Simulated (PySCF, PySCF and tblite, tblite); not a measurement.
# C6H10S: conformers and averaged spectra

Which conformers does C6H10S (`SC1CC2(CC2)C1`) populate, and what do their averaged NMR parameters look like?

Programs: PySCF 2.14.0 with density-fitted response routines of our own, and tblite 0.8.0. All values are computed, except where a source is named. Atoms count from 0 throughout.

## (1) The molecule as given

17 atoms, charge 0, multiplicity 1; geometry from: MMFF94s geometry.

Bonds of the start (Å): C1–C2 1.55, C1–C6 1.54, C1–H8 1.10, C2–C3 1.50, C2–H10 1.09, C2–H9 1.10, C3–C4 1.49, C3–C5 1.50, C3–C6 1.48, C4–C5 1.51, C4–H11 1.09, C4–H12 1.09, C5–H13 1.08, C5–H14 1.08, C6–H15 1.09, C6–H16 1.09, S0–C1 1.84, S0–H7 1.35.

## (2) GFN2-xTB relaxation, conformer 1

What the job is given:

```
{"job": {"xc": "GFN2-xTB", "basis": "xTB", "kind": "relax"}, "charge": 0, "multiplicity": 1}
S      2.964800    -0.828700    -0.944000
C      1.159300    -1.007900    -0.655800
C      0.710200    -0.346900     0.668400
C     -0.441300     0.161700    -0.153200
C     -1.395300     1.239000     0.230200
C     -1.889200    -0.177100     0.060300
C      0.318600     0.026900    -1.418700
H      3.059500     0.499400    -0.723700
H      0.812700    -2.046800    -0.761200
H      0.459100    -1.039200     1.480100
H      1.331100     0.458000     1.058400
H     -1.677000     1.957500    -0.536500
H     -1.353500     1.650700     1.235900
H     -2.488800    -0.405200    -0.807300
H     -2.171300    -0.707000     0.961500
H      0.820400     0.950500    -1.702300
H     -0.226400    -0.373000    -2.271300
```

Launch:

```
> OMP_NUM_THREADS=1 python ens_run.py task.json out
```

The driver reads the study from task.json and runs its stages one after another.

Output:

```text
step      E/eV     max force
  0    -575.36542    1.937
  1    -575.46221    0.953
  2    -575.51419    0.879
  3    -575.55982    0.468
  4    -575.57275    0.328
  5    -575.58039    0.298
  6    -575.58652    0.238
  7    -575.59218    0.200
  8    -575.59676    0.170
  9    -575.59996    0.129
 10    -575.60208    0.124
 11    -575.60395    0.114
 12    -575.60586    0.122
 13    -575.60769    0.126
 14    -575.60919    0.089
 15    -575.61032    0.082
 16    -575.61119    0.082
 17    -575.61186    0.070
 18    -575.61246    0.059
 19    -575.61308    0.068
 20    -575.61373    0.065
 21    -575.61433    0.080
 22    -575.61483    0.085
 23    -575.61532    0.065
 24    -575.61588    0.085
 25    -575.61642    0.069
 26    -575.61685    0.048
 27    -575.61720    0.051
 28    -575.61765    0.065
 29    -575.61843    0.101
 30    -575.61975    0.112
 31    -575.62164    0.117
 32    -575.62368    0.109
 33    -575.62565    0.120
 34    -575.62804    0.183
 35    -575.63104    0.190
 36    -575.63419    0.137
 37    -575.63676    0.111
 38    -575.63847    0.117
 39    -575.63966    0.140
 40    -575.64057    0.103
 41    -575.64090    0.078
 42    -575.64133    0.046
 43    -575.64149    0.027
 44    -575.64149    0.027
 45    -575.64156    0.024
 46    -575.64190    0.032
 47    -575.64201    0.032
 48    -575.64219    0.027
 49    -575.64228    0.028
 50    -575.64238    0.025
 51    -575.64248    0.031
 52    -575.64259    0.027
 53    -575.64267    0.017
 54    -575.64271    0.012
 55    -575.64274    0.014
 56    -575.64276    0.011
 57    -575.64277    0.007
 58    -575.64278    0.005
 59    -575.64278    0.004
 60    -575.64278    0.005
 61    -575.64279    0.005
 62    -575.64279    0.005
 63    -575.64280    0.007
 64    -575.64280    0.008
 65    -575.64281    0.007
 66    -575.64282    0.008
 67    -575.64283    0.009
 68    -575.64284    0.012
 69    -575.64286    0.013
 70    -575.64288    0.015
 71    -575.64291    0.016
 72    -575.64294    0.019
 73    -575.64300    0.023
 74    -575.64309    0.026
 75    -575.64318    0.026
 76    -575.64327    0.027
 77    -575.64333    0.025
 78    -575.64339    0.021
 79    -575.64345    0.017
 80    -575.64350    0.012
 81    -575.64352    0.009
 82    -575.64353    0.009
 83    -575.64354    0.007
 84    -575.64355    0.008
 85    -575.64356    0.009
 86    -575.64358    0.011
 87    -575.64359    0.012
 88    -575.64361    0.011
 89    -575.64363    0.009
 90    -575.64364    0.007
 91    -575.64365    0.006
 92    -575.64365    0.005
 93    -575.64366    0.005
 94    -575.64366    0.004
 95    -575.64366    0.004
```

Relaxing gained 0.278 eV and moved the atoms by 0.36 Å on average (rms).

**GFN2-xTB relaxation, conformer 2**

What the job is given:

```
{"job": {"xc": "GFN2-xTB", "basis": "xTB", "kind": "relax"}, "charge": 0, "multiplicity": 1}
S      2.916400    -1.064300     0.243300
C      1.402900    -0.290700    -0.468700
C      0.171000    -1.200200    -0.326800
C     -0.537200     0.059400     0.062300
C     -1.875300     0.160600     0.728300
C     -1.660700     0.716900    -0.666900
C      0.729300     0.693600     0.511800
H      3.705400     0.025200     0.214400
H      1.559700     0.109000    -1.465800
H     -0.168800    -1.666300    -1.258700
H      0.179100    -1.957000     0.459300
H     -1.997500     0.863800     1.537500
H     -2.479500    -0.733800     0.827800
H     -1.628900     1.794600    -0.779400
H     -2.117000     0.201300    -1.492900
H      0.931900     0.549400     1.595100
H      0.862200     1.750400     0.269500
```

Output:

```text
step      E/eV     max force
  0    -575.32594    2.014
  1    -575.42830    0.799
  2    -575.47255    0.761
  3    -575.50807    0.459
  4    -575.52066    0.287
  5    -575.52832    0.263
  6    -575.53308    0.236
  7    -575.53701    0.168
  8    -575.54054    0.206
  9    -575.54324    0.150
 10    -575.54479    0.087
 11    -575.54567    0.083
 12    -575.54630    0.067
 13    -575.54686    0.068
 14    -575.54748    0.083
 15    -575.54826    0.114
 16    -575.54921    0.107
 17    -575.55018    0.079
 18    -575.55105    0.084
 19    -575.55196    0.088
 20    -575.55318    0.121
 21    -575.55479    0.123
 22    -575.55648    0.125
 23    -575.55792    0.135
 24    -575.55925    0.102
 25    -575.56068    0.134
 26    -575.56202    0.111
 27    -575.56300    0.069
 28    -575.56373    0.075
 29    -575.56459    0.080
 30    -575.56592    0.117
 31    -575.56776    0.140
 32    -575.56959    0.116
 33    -575.57094    0.085
 34    -575.57202    0.087
 35    -575.57317    0.110
 36    -575.57448    0.130
 37    -575.57564    0.102
 38    -575.57628    0.073
 39    -575.57666    0.051
 40    -575.57688    0.031
 41    -575.57688    0.031
 42    -575.57697    0.029
 43    -575.57714    0.027
 44    -575.57721    0.026
 45    -575.57738    0.029
 46    -575.57749    0.025
 47    -575.57764    0.028
 48    -575.57779    0.031
 49    -575.57797    0.034
 50    -575.57814    0.027
 51    -575.57827    0.028
 52    -575.57836    0.028
 53    -575.57846    0.028
 54    -575.57859    0.031
 55    -575.57875    0.039
 56    -575.57892    0.034
 57    -575.57906    0.028
 58    -575.57918    0.027
 59    -575.57929    0.027
 60    -575.57941    0.030
 61    -575.57954    0.030
 62    -575.57968    0.027
 63    -575.57980    0.024
 64    -575.57990    0.028
 65    -575.58003    0.033
 66    -575.58019    0.041
 67    -575.58037    0.037
 68    -575.58051    0.030
 69    -575.58060    0.029
 70    -575.58068    0.027
 71    -575.58080    0.032
 72    -575.58093    0.036
 73    -575.58102    0.027
 74    -575.58110    0.021
 75    -575.58115    0.019
 76    -575.58120    0.019
 77    -575.58125    0.016
 78    -575.58128    0.014
 79    -575.58131    0.013
 80    -575.58134    0.015
 81    -575.58137    0.017
 82    -575.58140    0.013
 83    -575.58142    0.010
 84    -575.58144    0.011
 85    -575.58146    0.010
 86    -575.58147    0.010
 87    -575.58150    0.011
 88    -575.58153    0.013
 89    -575.58156    0.015
 90    -575.58158    0.014
 91    -575.58161    0.011
 92    -575.58163    0.014
 93    -575.58166    0.017
 94    -575.58168    0.014
 95    -575.58171    0.012
 96    -575.58173    0.014
 97    -575.58176    0.015
 98    -575.58180    0.020
 99    -575.58183    0.017
100    -575.58186    0.013
101    -575.58190    0.015
102    -575.58194    0.019
103    -575.58200    0.025
104    -575.58206    0.025
105    -575.58213    0.020
106    -575.58220    0.019
107    -575.58226    0.020
108    -575.58231    0.013
109    -575.58233    0.010
110    -575.58234    0.009
111    -575.58236    0.013
112    -575.58239    0.015
113    -575.58241    0.010
114    -575.58242    0.007
115    -575.58243    0.007
116    -575.58244    0.010
117    -575.58245    0.010
118    -575.58247    0.008
119    -575.58247    0.007
120    -575.58249    0.012
121    -575.58250    0.017
122    -575.58252    0.015
123    -575.58253    0.007
124    -575.58254    0.005
125    -575.58254    0.004
126    -575.58255    0.005
127    -575.58255    0.004
128    -575.58255    0.002
```

The energy fell by 0.257 eV, and the atoms moved 0.31 Å (root mean square).

## (3) Shieldings, conformer 1: B3LYP/pcSseg-1 in tetrahydrofuran

What the job is given:

```
{"job": {"xc": "B3LYP", "basis": "pcSseg-1", "solvent": "tetrahydrofuran", "kind": "nmr", "pop": true}, "charge": 0, "multiplicity": 1}
S      3.018629    -0.361660    -0.871853
C      1.310368    -0.945985    -0.662041
C      0.617585    -0.577822     0.660678
C     -0.483944     0.092632    -0.146988
C     -1.235338     1.332126     0.211142
C     -1.951537     0.014175     0.110314
C      0.227375    -0.200309    -1.459715
H      2.758694     0.913593    -0.588887
H      1.362248    -2.014974    -0.861824
H      0.303526    -1.430393     1.261560
H      1.191223     0.102973     1.289625
H     -1.408386     2.066331    -0.561751
H     -1.084143     1.757719     1.192094
H     -2.610943    -0.144902    -0.729818
H     -2.285616    -0.456349     1.022995
H      0.589637     0.685425    -1.981605
H     -0.326377    -0.820549    -2.163374
```

Output:

```text
coarse grid: 14344 points
cycle   1  E = -632.6599140625  dE =  9.604e-01  |g| = 4.088e-01  |ddm| = 3.759e+00
cycle   2  E = -632.6516362023  dE =  8.278e-03  |g| = 4.610e-01  |ddm| = 8.724e-01
cycle   3  E = -632.7077380489  dE = -5.610e-02  |g| = 4.856e-02  |ddm| = 4.803e-01
cycle   4  E = -632.7081665219  dE = -4.285e-04  |g| = 2.717e-02  |ddm| = 7.970e-02
cycle   5  E = -632.7083275890  dE = -1.611e-04  |g| = 5.433e-03  |ddm| = 2.672e-02
cycle   6  E = -632.7083337738  dE = -6.185e-06  |g| = 2.144e-03  |ddm| = 6.582e-03
final grid: 132720 points
cycle   7  E = -632.7659633728  dE = -4.722e-05  |g| = 6.325e-03  |ddm| = 3.305e-02
cycle   8  E = -632.7659586272  dE =  4.746e-06  |g| = 7.671e-03  |ddm| = 1.254e-02
cycle   9  E = -632.7659737557  dE = -1.513e-05  |g| = 4.081e-04  |ddm| = 7.049e-03
cycle  10  E = -632.7659737853  dE = -2.961e-08  |g| = 2.109e-04  |ddm| = 5.645e-04
cycle  11  E = -632.7659737950  dE = -9.663e-09  |g| = 3.950e-05  |ddm| = 1.792e-04
cycle  12  E = -632.7659737953  dE = -3.319e-10  |g| = 1.340e-05  |ddm| = 4.851e-05
converged SCF energy = -632.7659737953

GIAO shielding tensors (ppm)
atom      isotropic    diamagn.    paramagn.     s11        s22        s33       span
  0 S      486.676    1055.223    -568.547    327.392    389.996    742.640    415.248
  1 C      146.754     252.447    -105.694    127.342    152.043    160.877     33.535
  2 C      133.705     245.969    -112.264    107.169    127.738    166.208     59.039
  3 C      168.284     250.541     -82.257    131.832    155.239    217.781     85.949
  4 C      165.381     250.857     -85.477    131.058    171.535    193.549     62.491
  5 C      166.311     251.820     -85.509    133.222    170.313    195.398     62.176
  6 C      133.723     247.410    -113.687    107.171    127.802    166.197     59.026
  7 H       29.582      30.107      -0.525     22.941     29.591     36.215     13.274
  8 H       28.673      30.836      -2.163     23.650     28.402     33.968     10.319
  9 H       28.938      31.169      -2.231     25.414     28.032     33.369      7.954
 10 H       29.677      31.616      -1.939     26.084     29.466     33.481      7.397
 11 H       31.372      31.148       0.224     26.746     27.904     39.465     12.719
 12 H       31.365      31.439      -0.074     26.746     27.899     39.450     12.704
 13 H       31.389      31.272       0.118     26.333     28.094     39.741     13.408
 14 H       31.395      31.551      -0.157     26.334     28.105     39.745     13.411
 15 H       29.674      31.560      -1.886     26.085     29.455     33.482      7.397
 16 H       28.940      31.019      -2.079     25.421     28.028     33.373      7.952
```

It took 23 s on 1 thread of Arm Neoverse V2, shared host; peak memory 0.98 GiB.

In short: HOMO -6.52 eV, LUMO 0.57 eV; dipole 2.10 D.

## (4) Shieldings, conformer 2: B3LYP/pcSseg-1 in tetrahydrofuran

What the job is given:

```
{"job": {"xc": "B3LYP", "basis": "pcSseg-1", "solvent": "tetrahydrofuran", "kind": "nmr", "pop": false}, "charge": 0, "multiplicity": 1}
S      2.755443    -1.189673     0.593370
C      1.483780    -0.335260    -0.402873
C      0.170135    -1.119390    -0.535985
C     -0.566907     0.094297     0.009477
C     -1.808102     0.105662     0.838087
C     -1.813743     0.699706    -0.542902
C      0.741245     0.816405     0.294644
H      3.607280    -0.166928     0.624814
H      1.939016    -0.065254    -1.354977
H     -0.088572    -1.420583    -1.549997
H      0.122675    -1.990366     0.117054
H     -1.852090     0.776560     1.682913
H     -2.325607    -0.828883     0.994304
H     -1.863098     1.774546    -0.636022
H     -2.337144     0.169423    -1.324526
H      0.970172     0.898731     1.356838
H      0.858518     1.793036    -0.174130
```

Output:

```text
coarse grid: 14344 points
cycle   1  E = -632.6605043886  dE =  9.571e-01  |g| = 4.089e-01  |ddm| = 3.764e+00
cycle   2  E = -632.6511237113  dE =  9.381e-03  |g| = 4.654e-01  |ddm| = 8.819e-01
cycle   3  E = -632.7083774199  dE = -5.725e-02  |g| = 4.684e-02  |ddm| = 4.888e-01
cycle   4  E = -632.7087506632  dE = -3.732e-04  |g| = 2.745e-02  |ddm| = 7.613e-02
cycle   5  E = -632.7089165503  dE = -1.659e-04  |g| = 5.162e-03  |ddm| = 2.680e-02
cycle   6  E = -632.7089219916  dE = -5.441e-06  |g| = 2.137e-03  |ddm| = 6.419e-03
final grid: 132720 points
cycle   7  E = -632.7656521317  dE = -4.431e-05  |g| = 6.460e-03  |ddm| = 3.219e-02
cycle   8  E = -632.7656466463  dE =  5.485e-06  |g| = 7.953e-03  |ddm| = 1.324e-02
cycle   9  E = -632.7656629555  dE = -1.631e-05  |g| = 4.367e-04  |ddm| = 7.491e-03
cycle  10  E = -632.7656629894  dE = -3.391e-08  |g| = 2.134e-04  |ddm| = 5.401e-04
cycle  11  E = -632.7656629995  dE = -1.003e-08  |g| = 3.648e-05  |ddm| = 1.741e-04
cycle  12  E = -632.7656629998  dE = -2.908e-10  |g| = 1.387e-05  |ddm| = 4.418e-05
converged SCF energy = -632.7656629998

GIAO shielding tensors (ppm)
atom      isotropic    diamagn.    paramagn.     s11        s22        s33       span
  0 S      527.513    1055.388    -527.875    328.073    461.895    792.571    464.497
  1 C      148.128     251.990    -103.862    125.601    153.702    165.082     39.481
  2 C      142.807     246.273    -103.466    126.086    132.386    169.950     43.864
  3 C      166.919     249.813     -82.894    130.061    153.161    217.537     87.475
  4 C      166.552     251.040     -84.487    132.559    171.955    195.143     62.584
  5 C      165.521     251.675     -86.154    131.507    170.333    194.723     63.216
  6 C      133.569     246.921    -113.352    107.206    126.707    166.796     59.590
  7 H       29.431      29.514      -0.083     22.302     26.932     39.058     16.756
  8 H       27.919      31.378      -3.459     21.593     29.099     33.065     11.472
  9 H       29.325      30.910      -1.586     25.346     27.964     34.664      9.318
 10 H       29.703      30.724      -1.022     25.808     29.627     33.673      7.866
 11 H       31.406      31.083       0.323     26.664     27.942     39.613     12.950
 12 H       31.386      30.946       0.440     26.638     27.956     39.564     12.926
 13 H       31.376      31.331       0.045     26.376     28.096     39.657     13.281
 14 H       31.344      31.190       0.154     26.364     28.040     39.628     13.263
 15 H       29.530      31.483      -1.954     25.818     29.393     33.378      7.560
 16 H       29.160      31.691      -2.530     25.493     28.390     33.598      8.105
```

It took 21 s on 1 thread of Arm Neoverse V2, shared host; peak memory 1 GiB.

This run: HOMO -6.48 eV, LUMO 0.50 eV; dipole 2.08 D.

## (5) Boltzmann average: properties at B3LYP/pcSseg-1 in tetrahydrofuran

What the job is given:

```
{"job": {"study": "conf", "smiles": "SC1CC2(CC2)C1", "search": {"seed": 2332, "n_embed": 60, "ff_keep": 14, "window": 3.0, "nmax": 10, "temps": [200, 250, 298.15, 350, 400], "t_ref": 298.15, "order": 0.001}, "level": {"nmr": {"xc": "B3LYP", "basis": "pcSseg-1", "solvent": "tetrahydrofuran"}}, "kind": "conf"}, "charge": 0, "multiplicity": 1}
S      2.755443    -1.189673     0.593370
C      1.483780    -0.335260    -0.402873
C      0.170135    -1.119390    -0.535985
C     -0.566907     0.094297     0.009477
C     -1.808102     0.105662     0.838087
C     -1.813743     0.699706    -0.542902
C      0.741245     0.816405     0.294644
H      3.607280    -0.166928     0.624814
H      1.939016    -0.065254    -1.354977
H     -0.088572    -1.420583    -1.549997
H      0.122675    -1.990366     0.117054
H     -1.852090     0.776560     1.682913
H     -2.325607    -0.828883     0.994304
H     -1.863098     1.774546    -0.636022
H     -2.337144     0.169423    -1.324526
H      0.970172     0.898731     1.356838
H      0.858518     1.793036    -0.174130
```

Output:

```text
conformer  sym    E(xTB)   E(DFT)   G(298.15 K)  weight  dipole/D
    1     Cs      0.000    0.000    0.318   0.3690    2.101
    2     C1      1.409    0.381    0.000   0.6310    2.081

mean shielding (ppm) by class
class atoms           200 K      250 K   298.15 K      350 K      400 K
  0 S  0            510.318    511.612    512.445    513.081    513.532
  1 C  1             147.55    147.593    147.621    147.643    147.658
  2 C  2,6          136.305    136.446    136.538    136.607    136.657
  3 C  3            167.494    167.451    167.423    167.402    167.387
  4 C  4            166.059    166.096     166.12    166.138    166.151
  5 C  5            165.854    165.829    165.813      165.8    165.791
  6 H  7             29.495      29.49     29.487     29.484     29.483
  7 H  8             28.236     28.213     28.197     28.185     28.177
  8 H  9,16          29.115     29.124     29.131     29.135     29.139
  9 H  10,15         29.641     29.639     29.638     29.637     29.636
 10 H  11,12         31.385     31.385     31.386     31.386     31.387
 11 H  13,14         31.374     31.373     31.372     31.371     31.371
```

The search (ETKDG and KDG, MMFF94s, GFN2-xTB) embedded 60 structures, kept 4 distinct ones after the force field and 2 after xTB; 2 were carried on (window 3.0 kcal/mol at the search's own energies). Energies: B3LYP/pcSseg-1 in tetrahydrofuran with D3(BJ).

The conformers at 298 K:

```tsv
no.	group	mirror pair	ΔE xTB	ΔE DFT	ΔG	weight (%)	μ (D)	H7–S0–C1–C2 (°)	A, B, C (GHz)
1	Cs	no	0.00	0.00	0.32	36.9	2.10	-52	6.02, 1.18, 1.17
2	C1	yes	1.41	0.38	0.00	63.1	2.08	-172	6.18, 1.17, 1.14
```

Energies in kcal/mol. ΔG holds xTB vibrations and rotation, symmetry numbers and mirror pairs.

Weights (%) by temperature:

```tsv
no.	200 K	250 K	298 K	350 K	400 K
2	57.9	61.1	63.1	64.7	65.8
1	42.1	38.9	36.9	35.3	34.2
```

How the weights hang on the way they are made:

```tsv
scheme	2	1	mean μ (D)
DFT free energy	63	37	2.09
DFT energy, symmetry counted	51	49	2.09
DFT energy alone	34	66	2.09
xTB energy, symmetry counted	16	84	2.10
xTB free energy	23	77	2.10
lowest conformer only	100	0	2.08
equal weights	50	50	2.09
```

Shifts against references run at the same level (1H TMS 31.81, 13C TMS 182.7 ppm of shielding), by class of atoms, at 298 K:

```tsv
atoms	environment	no. 2	no. 1	average
C2, C6	sp3 CH2 in a ring	44.5	48.9	46.1
C1	sp3 CH bonded to S	34.5	35.9	35.0
C5	three-membered-ring carbon	17.1	16.4	16.9
C4	three-membered-ring carbon	16.1	17.3	16.5
C3	three-membered-ring carbon	15.7	14.4	15.2
H8	hydrogen on an sp3 CH bonded to S	3.89	3.14	3.62
H9, H16	hydrogen on an sp3 CH2 in a ring	2.57	2.87	2.68
H7	hydrogen on a thiol sulfur	2.38	2.23	2.33
H10, H15	hydrogen on an sp3 CH2 in a ring	2.20	2.14	2.17
H13, H14	hydrogen on a three-membered-ring carbon	0.45	0.42	0.44
H11, H12	hydrogen on a three-membered-ring carbon	0.42	0.44	0.43
S0	thiol sulfur	528 (σ)	487 (σ)	512 (σ)
```

Effective distances for nuclear Overhauser effects, ⟨r⁻⁶⟩^(−1/6) over all pairs of two classes (Å): H9···H10 1.99; H8···H9 2.45; H11···H13 2.72; H7···H8 2.73; H7···H10 2.86; H8···H10 3.03; H9···H13 3.03; H10···H11 3.09.

## (6) Outcome

| quantity | value |
| --- | --- |
| conformers | 2; the first in weight is no. 2 (C1), 63 % at 298 K |
| root-mean-square dipole | 2.09 D |
| averaged 13C shifts (B3LYP/pcSseg-1 in tetrahydrofuran) | 46.1, 35.0, 16.9, 16.5, 15.2 ppm |
| averaged 1H shifts (B3LYP/pcSseg-1 in tetrahydrofuran) | 3.62, 2.68, 2.33, 2.17, 0.44, 0.43 ppm |

Conformer 2 leads with 63 % at 298 K, and its share goes from 58 % at 200 K to 66 % at 400 K. It is not the lowest in DFT energy (no. 1 is): its mirror image counts too, which doubles its weight. Among conformers over 5 %, H8 differs by 0.75 ppm, while the average moves by 0.06 ppm from 200 to 400 K. Protons on O, N, S or Se exchange and bind to solvent, so their values hold for the lone molecule only.
